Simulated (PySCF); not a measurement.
# BNH2Cl2 (SMILES NB(Cl)Cl): MP2/6-311+G(d,p)

Aim: the vertical ionisation energy of BNH2Cl2 at MP2/6-311+G**, from 2 runs. Input form: a Python script.

The calculation is run with PySCF 2.14.0.

## (1) The molecule

The species is BNH2Cl2 (6 atoms), meant as a singlet with charge 0. As SMILES, `NB(Cl)Cl`. Geometry: relaxed at GFN2-xTB.

Bond lengths: B1–Cl2 1.734 Å, B1–Cl3 1.733 Å, B1–N4 1.386 Å, N4–H5 1.006 Å, N4–H6 1.006 Å. Angles: Cl2–B1–Cl3 120.4°, Cl2–B1–N4 119.7°, Cl3–B1–N4 119.8°, B1–N4–H5 123.3°, B1–N4–H6 123.0°, H5–N4–H6 113.7°.

## (2) A single-point energy at MP2/6-311+G(d,p)

File input.py:

```python
# BCl2(NH2)
from pyscf import gto, mp

mol = gto.M(
    atom=[
    ('B', (0.292890, 0.511460, 0.004020)),
    ('Cl', (1.965580, 0.537960, 0.461330)),
    ('Cl', (-0.517930, 1.975810, -0.445570)),
    ('N', (-0.398200, -0.689810, -0.003320)),
    ('H', (-1.366870, -0.767900, -0.264590)),
    ('H', (0.024530, -1.567520, 0.248130)),
],
    verbose=4,
    max_memory=1860,
    charge=0,
    spin=0,
    basis='6-311+g**',
)

mf = mol.RHF()
mf.conv_tol = 1e-10
mf.kernel()
if not mf.converged:
    mf = mf.newton().run(mf.mo_coeff, mf.mo_occ)

pt = mp.MP2(mf, frozen=12).run()
etot = pt.e_tot
print(f'total energy: {etot:.8f} hartree')
```

The run is started by

```sh
$ OMP_NUM_THREADS=1 python input.py
```

Output:

```text
PySCF version 2.14.0

[INPUT] num. atoms = 6
[INPUT] num. electrons = 48
[INPUT] charge = 0
[INPUT] spin (= nelec alpha-beta = 2S) = 0
[INPUT] symmetry False subgroup None
[INPUT] Mole.unit = angstrom
[INPUT] Symbol           X                Y                Z      unit          X                Y                Z       unit  Magmom
[INPUT]  1 B      0.292890000000   0.511460000000   0.004020000000 AA    0.553481884624   0.966519323670   0.007596699021 Bohr   0.0
[INPUT]  2 Cl     1.965580000000   0.537960000000   0.461330000000 AA    3.714407875923   1.016597065971   0.871787353046 Bohr   0.0
[INPUT]  3 Cl    -0.517930000000   1.975810000000  -0.445570000000 AA   -0.978745851696   3.733739774177  -0.842005269322 Bohr   0.0
[INPUT]  4 N     -0.398200000000  -0.689810000000  -0.003320000000 AA   -0.752488942802  -1.303551977986  -0.006273890734 Bohr   0.0
[INPUT]  5 H     -1.366870000000  -0.767900000000  -0.264590000000 AA   -2.583009947884  -1.451120691054  -0.500002635299 Bohr   0.0
[INPUT]  6 H      0.024530000000  -1.567520000000   0.248130000000 AA    0.046354981836  -2.962183494778   0.468897743288 Bohr   0.0

nuclear repulsion = 184.008206116361
number of shells = 56
number of NR pGTOs = 190
number of NR cGTOs = 116
basis = 6-311+g**
ecp = {}

******** <class 'pyscf.scf.hf.RHF'> ********
method = RHF
initial guess = minao
damping factor = 0
level_shift factor = 0
DIIS = <class 'pyscf.scf.diis.CDIIS'>
diis_start_cycle = 1
diis_space = 8
diis_damp = 0
SCF conv_tol = 1e-10
SCF conv_tol_grad = None
SCF max_cycles = 50
direct_scf = True
direct_scf_tol = 1e-13
Set gradient conv threshold to 1e-05
Initial guess from minao.
init E= -1000.12268698017
  HOMO = -0.32480639819907  LUMO = 0.0358425135241377  gap/eV = 9.81376
cycle= 1 E= -999.425556748766  delta_E= 0.697  |g|= 0.399  |ddm|= 2.07
  HOMO = -0.446271111223613  LUMO = 0.0374677258503394  gap/eV = 13.16320
cycle= 2 E= -999.470815292191  delta_E= -0.0453  |g|= 0.177  |ddm|= 0.708
  HOMO = -0.43791326947459  LUMO = 0.044412936559212  gap/eV = 13.12476
cycle= 3 E= -999.478992722459  delta_E= -0.00818  |g|= 0.0411  |ddm|= 0.29
  HOMO = -0.439417505105194  LUMO = 0.0452115870151532  gap/eV = 13.18743
cycle= 4 E= -999.479697758056  delta_E= -0.000705  |g|= 0.00692  |ddm|= 0.0843
  HOMO = -0.438522103222042  LUMO = 0.0450926400001186  gap/eV = 13.15983
cycle= 5 E= -999.479727447757  delta_E= -2.97e-05  |g|= 0.0021  |ddm|= 0.0269
  HOMO = -0.438990719043473  LUMO = 0.0450614545673602  gap/eV = 13.17173
cycle= 6 E= -999.479730001397  delta_E= -2.55e-06  |g|= 0.000749  |ddm|= 0.00802
  HOMO = -0.438810425070758  LUMO = 0.0450813820075832  gap/eV = 13.16737
cycle= 7 E= -999.479730313792  delta_E= -3.12e-07  |g|= 0.000259  |ddm|= 0.00257
  HOMO = -0.438832872347679  LUMO = 0.0450765911264445  gap/eV = 13.16785
cycle= 8 E= -999.479730347548  delta_E= -3.38e-08  |g|= 5.61e-05  |ddm|= 0.000843
  HOMO = -0.438828930093369  LUMO = 0.0450766880661602  gap/eV = 13.16774
cycle= 9 E= -999.479730349386  delta_E= -1.84e-09  |g|= 1.52e-05  |ddm|= 0.000158
  HOMO = -0.438828313981741  LUMO = 0.0450765310717665  gap/eV = 13.16772
cycle= 10 E= -999.47973034955  delta_E= -1.64e-10  |g|= 3.95e-06  |ddm|= 5.48e-05
  HOMO = -0.438828304944521  LUMO = 0.045076355009106  gap/eV = 13.16772
cycle= 11 E= -999.479730349562  delta_E= -1.3e-11  |g|= 8.8e-07  |ddm|= 1.6e-05
  HOMO = -0.438828281927259  LUMO = 0.0450763506261387  gap/eV = 13.16772
Extra cycle  E= -999.479730349563  delta_E= -6.82e-13  |g|= 3.67e-07  |ddm|= 1.35e-06
converged SCF energy = -999.479730349563

******** <class 'pyscf.mp.mp2.RMP2'> ********
nocc = 12, nmo = 104
frozen orbitals 12
E(RMP2) = -1000.02571459312  E_corr = -0.545984243555287
E(SCS-RMP2) = -1000.00970444253  E_corr = -0.529974092963572
E_corr(same-spin) = -0.144469614580122
E_corr(oppo-spin) = -0.401514628975165
total energy: -1000.02571459 hartree
```

Wall time 3.6 s (1 thread of Arm Neoverse V2, shared host); peak memory 0.35 GiB.

## (3) The doublet cation, same level

File run.py:

```python
from pyscf import gto, mp

system = gto.M(
    atom='''
B    0.292890   0.511460   0.004020
Cl   1.965580   0.537960   0.461330
Cl  -0.517930   1.975810  -0.445570
N   -0.398200  -0.689810  -0.003320
H   -1.366870  -0.767900  -0.264590
H    0.024530  -1.567520   0.248130
''',
    basis='6-311+g**',
    verbose=3,
    spin=1,
    charge=1,
    max_memory=1860,
)

hf = system.UHF()
hf.conv_tol = 1e-10
hf.kernel()
if not hf.converged:
    hf = hf.newton().run(hf.mo_coeff, hf.mo_occ)

pt = mp.MP2(hf, frozen=12).run()
energy = pt.e_tot
print('E = %.10f Eh' % energy)
```

The run is started by

```sh
$ OMP_NUM_THREADS=1 python run.py
```

Output:

```text
converged SCF energy = -999.116114938054  <S^2> = 0.76370503  2S+1 = 2.0136584
E(UMP2) = -999.620696135821  E_corr = -0.50458119776635
E(SCS-UMP2) = -999.606939068855  E_corr = -0.490824130800214
E = -999.6206961358 Eh
```

Wall time 6.6 s (1 thread of Arm Neoverse V2, shared host); peak memory 0.37 GiB.

## (4) Results

Level: MP2/6-311+G**, 12 core orbitals frozen.

```
                                                                  quantity           value
                                             singlet BNH2Cl2: total energy  -1000.02571 Eh
                     singlet BNH2Cl2: dipole moment (Hartree–Fock density)          2.81 D
                      singlet BNH2Cl2: HOMO energy (Hartree–Fock orbitals)       -11.94 eV
                      singlet BNH2Cl2: LUMO energy (Hartree–Fock orbitals)         1.23 eV
                    singlet BNH2Cl2: HOMO–LUMO gap (Hartree–Fock orbitals)        13.17 eV
             singlet BNH2Cl2: correlation energy (12 core orbitals frozen)      -546.0 mEh
                                              doublet cation: total energy   -999.62070 Eh
doublet cation: HOMO energy (Hartree–Fock orbitals) (highest over α and β)       -17.53 eV
 doublet cation: LUMO energy (Hartree–Fock orbitals) (lowest over α and β)        -8.20 eV
              doublet cation: correlation energy (12 core orbitals frozen)      -504.6 mEh
                         doublet cation: ⟨S²⟩ of the reference determinant           0.764
                        vertical ionisation energy (to the doublet cation)       11.021 eV
```

**Reading.** Removing an electron at fixed nuclei costs 11.02 eV (1063 kJ/mol). Mulliken charges (singlet BNH2Cl2) of the mean-field density run from -0.61 on N4 to +0.28 on H5; in a basis this large or diffuse they mean little. Mulliken charges (doublet cation) of the mean-field density run from -0.04 on N4 to +0.37 on H5; in a basis this large or diffuse they mean little.
